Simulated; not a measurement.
# CH₅AsOSi: geometry optimisation

The task: find the minimum of CH₅AsOSi nearest to the start.

Computed with an electronic-structure code. Level: RKS PBE0-D4/def2-SVP.

### 1 Where the work starts

SMILES `C1O[SiH2][AsH]1`, 9 atoms, charge 0, spin multiplicity 1.

Atoms are counted from 1 here; the program's logs count them from 0.

Bond lengths: C1–O2 1.430 Å, C1–As4 2.065 Å, C1–H5 1.112 Å, C1–H6 1.111 Å, O2–Si3 1.707 Å, Si3–As4 2.391 Å, Si3–H7 1.506 Å, Si3–H8 1.506 Å, As4–H9 1.544 Å. Angles: O2–C1–As4 105.7°, O2–C1–H5 111.2°, O2–C1–H6 111.5°, As4–C1–H5 108.5°, As4–C1–H6 111.0°, H5–C1–H6 108.9°, C1–O2–Si3 102.7°, O2–Si3–As4 84.9°, O2–Si3–H7 113.0°, O2–Si3–H8 112.5°, As4–Si3–H7 119.4°, As4–Si3–H8 117.1°, H7–Si3–H8 108.2°, C1–As4–Si3 66.4°, C1–As4–H9 92.4°, Si3–As4–H9 89.2°.

Geometry (Å):

```xyz
9
CH5AsOSi
C    -0.3180    0.9906   -0.6511
O     0.7963    0.1338   -0.9150
Si    0.5139   -1.1832    0.1332
As   -1.3551    0.0979    0.8955
H    -0.9902    1.0591   -1.5341
H     0.0131    2.0130   -0.3711
H     1.6627   -1.4442    1.0708
H     0.2148   -2.4584   -0.6101
H    -0.4489    0.7452    1.9647
```

### 2 Relaxation

The input, input.yaml:

```yaml
crystal:
  periodic: [false, false, false]
  atoms:
    - { symbol: C, position_ang: [-0.318006, 0.990619, -0.651059] }
    - { symbol: O, position_ang: [0.796289, 0.133764, -0.915025] }
    - { symbol: Si, position_ang: [0.513856, -1.183174, 0.133179] }
    - { symbol: As, position_ang: [-1.355113, 0.097914, 0.895488] }
    - { symbol: H, position_ang: [-0.990156, 1.059139, -1.534137] }
    - { symbol: H, position_ang: [0.013126, 2.012997, -0.37109] }
    - { symbol: H, position_ang: [1.662748, -1.444239, 1.070849] }
    - { symbol: H, position_ang: [0.214782, -2.458443, -0.61013] }
    - { symbol: H, position_ang: [-0.448926, 0.745221, 1.964724] }
basis:
  gaussian: { orbitals: def2-SVP }
hamiltonian:
  xc: pbe0
  dispersion: d4
output:
  forces: true
relax:
  f_tol: 0.003
  max_steps: 120
```

Command:

```sh
> dft run input.yaml --threads 1 --pin off --max-ram 2560MiB --backend cpu --events-out ev --progress --plain --runs-dir out
```

Log, cut to the lines that bear on the results:

```text
Warning: RAYON_NUM_THREADS=1 ignored (pool sized by the plan → 1); use --threads N
[...]
Functional definition: PBE0
[...]
1078 factors; integrals over basis functions are off by at most 3.9e-4 eV
[...]
mean field -71857.95417377 eV, -2640.7311088154 hartree, gradient 2.7e-5 eV, S^2 0.000000; 0 other end points of the search recorded, 0 dependent functions left out
[...]
reference -71857.95419847 eV, -2640.7311097230 hartree; 33, 33 occupied and 70, 70 virtual orbitals, 1078 factors
relax step   1: F+E_penalty+E_count = -71858.13998194 eV  Δ(F+E_penalty+E_count) = +0.000e0 eV  max|allowed force component| = 5.776e-1 eV/Å  Δτ_max = 0.0000 Å  (25 SCF iters, accepted)
[...]
relax step   6: F+E_penalty+E_count = -71858.16404636 eV  Δ(F+E_penalty+E_count) = +3.445e-6 eV  max|allowed force component| = 4.749e-3 eV/Å  Δτ_max = 0.0025 Å  (20 SCF iters, rejected (line search))
[...]
relax step   7: F+E_penalty+E_count = -71858.16405487 eV  Δ(F+E_penalty+E_count) = -5.064e-6 eV  max|allowed force component| = 8.617e-4 eV/Å  Δτ_max = 0.0009 Å  (20 SCF iters, accepted)
1078 factors; integrals over basis functions are off by at most 3.7e-4 eV
mean field -71857.97744383 eV, -2640.7319639741 hartree, gradient 2.6e-5 eV, S^2 0.000000; 1 other end points of the search recorded, 0 dependent functions left out
[...]
reference -71857.97746840 eV, -2640.7319648771 hartree; 33, 33 occupied and 70, 70 virtual orbitals, 1078 factors
Total energy: -71858.16407944 eV, -2640.7388227064 hartree
Atom 0 at    -0.318761     0.984000    -0.644046 Å, force    -0.000357     0.000862     0.000716 eV/Å
Atom 1 at     0.787098     0.134322    -0.896863 Å, force     0.000619     0.000504     0.000596 eV/Å
Atom 2 at     0.513669    -1.176270     0.131599 Å, force     0.000475     0.000483    -0.000483 eV/Å
Atom 3 at    -1.333504     0.100708     0.886249 Å, force     0.000021    -0.000664     0.000187 eV/Å
Atom 4 at    -0.980770     1.045153    -1.524390 Å, force    -0.000309    -0.000707    -0.000322 eV/Å
Atom 5 at     0.008528     2.001259    -0.377097 Å, force     0.000292    -0.000389    -0.000440 eV/Å
Atom 6 at     1.649117    -1.438263     1.064160 Å, force     0.000200    -0.000427     0.000263 eV/Å
Atom 7 at     0.210254    -2.436222    -0.611319 Å, force    -0.000833     0.000015    -0.000147 eV/Å
Atom 8 at    -0.447031     0.739111     1.954506 Å, force    -0.000108     0.000324    -0.000370 eV/Å
Dipole moment:    -0.059854     0.011799     0.112165 e Å
```

It took 39 s on 1 thread of Arm Neoverse V1, shared host; peak memory 0.23 GiB.

Relaxation path:

```csv
step,energy from step 1 (eV),largest force component (eV/Å)
1,0.0000,0.5776
2,-0.0210,0.1879
3,-0.0235,0.0640
4,-0.0240,0.0177
5,-0.0241,0.0102
6,-0.0241,0.0047
7,-0.0241,0.0009
```

Bonds that changed most:

```csv
bond,before (Å),after (Å),change (Å)
C1–As4,2.065,2.038,-0.027
Si3–As4,2.391,2.369,-0.022
O2–Si3,1.707,1.688,-0.018
As4–H9,1.544,1.528,-0.016
Si3–H7,1.506,1.492,-0.013
C1–O2,1.430,1.417,-0.013
Si3–H8,1.506,1.494,-0.012
C1–H6,1.111,1.101,-0.009
```

### 3 Summary of results

```
             quantity      value
        energy gained  0.0241 eV
root mean square move    0.017 Å
        dipole moment     0.61 D
```

In words: Bond lengths: C1–O2 1.417 Å, C1–As4 2.038 Å, C1–H5 1.103 Å, C1–H6 1.101 Å, O2–Si3 1.688 Å, Si3–As4 2.369 Å, Si3–H7 1.492 Å, Si3–H8 1.494 Å, As4–H9 1.528 Å. Angles: O2–C1–As4 105.2°, O2–C1–H5 111.0°, O2–C1–H6 111.4°, As4–C1–H5 108.9°, As4–C1–H6 111.5°, H5–C1–H6 108.7°, C1–O2–Si3 103.3°, O2–Si3–As4 84.4°, O2–Si3–H7 113.2°, O2–Si3–H8 112.6°, As4–Si3–H7 119.3°, As4–Si3–H8 117.0°, H7–Si3–H8 108.5°, C1–As4–Si3 66.8°, C1–As4–H9 93.2°, Si3–As4–H9 89.7°. No frequencies were computed here.
